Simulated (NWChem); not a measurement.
System meant: imidazole (C$_{3}$H$_{4}$N$_{2}$); SMILES c1[nH]ccn1

The following NWChem deck was run.

```
start job
memory heap 200 mb stack 900 mb global 1100 mb
geometry units angstroms noautoz
  C     -0.918412    -0.730008     0.000000
  C     -0.962356     0.641878     0.000000
  N      0.359191     1.042292     0.000000
  C      1.124147    -0.091229     0.000000
  N      0.384873    -1.178714     0.000000
  H     -1.749618    -1.422241     0.000000
  H     -1.777083     1.350093     0.000000
  H      0.694158     1.994539     0.000000
  H      2.205689    -0.058850     0.000000
end
basis spherical
  * library def2-svp
end
dft
  odft
  mult 2
  xc xpbe96 cpbe96
  iterations 150
  mulliken
end
task dft energy
```

End of the output:

```
 Summary of "ao basis" -> "" (spherical)
 ------------------------------------------------------------------------------
       Tag                 Description            Shells   Functions and Types
 ---------------- ------------------------------  ------  ---------------------
 *                          def2-svp                  on all atoms

  pbe96 is a nonlocal functional; adding pw91lda local functional.

                                 NWChem DFT Module
                                 -----------------

 Summary of "ao basis" -> "ao basis" (spherical)
 ------------------------------------------------------------------------------
       Tag                 Description            Shells   Functions and Types
 ---------------- ------------------------------  ------  ---------------------
 C                          def2-svp                 6       14   3s2p1d
 N                          def2-svp                 6       14   3s2p1d
 H                          def2-svp                 3        5   2s1p

 Summary of "ao basis" -> "ao basis" (spherical)
 ------------------------------------------------------------------------------
       Tag                 Description            Shells   Functions and Types
 ---------------- ------------------------------  ------  ---------------------
 C                          def2-svp                 6       14   3s2p1d
 N                          def2-svp                 6       14   3s2p1d
 H                          def2-svp                 3        5   2s1p

      Symmetry analysis of basis
      --------------------------

        a'         66
        a"         24

  number of electrons :                   36
  multiplicity        :                    2
 ------------------------------------------------------------------------
  no. of electrons and multiplicity not compatible                  36
 ------------------------------------------------------------------------
 ------------------------------------------------------------------------
  current input line :
    24: task dft energy
 ------------------------------------------------------------------------
 ------------------------------------------------------------------------
 There is an error in the input file
 ------------------------------------------------------------------------
 For more information see the NWChem manual at https://nwchemgit.github.io

0: no. of electrons and multiplicity not compatible:Received an Error in Communication
```

Question: Find the fault in this run and fix the input.

Answer: The program refused the input. Cause: the multiplicity doesn't fit the number of electrons (an even count wants an odd multiplicity, and the reverse). This input runs:
```
start job
memory heap 200 mb stack 900 mb global 1100 mb
geometry units angstroms noautoz
  C     -0.918412    -0.730008     0.000000
  C     -0.962356     0.641878     0.000000
  N      0.359191     1.042292     0.000000
  C      1.124147    -0.091229     0.000000
  N      0.384873    -1.178714     0.000000
  H     -1.749618    -1.422241     0.000000
  H     -1.777083     1.350093     0.000000
  H      0.694158     1.994539     0.000000
  H      2.205689    -0.058850     0.000000
end
basis spherical
  C library def2-svp
  N library def2-svp
  H library def2-svp
end
dft
  xc xpbe96 cpbe96
  iterations 150
  mulliken
end
task dft energy
```
It converges to -225.78514 Ha (PBE/def2-SVP).
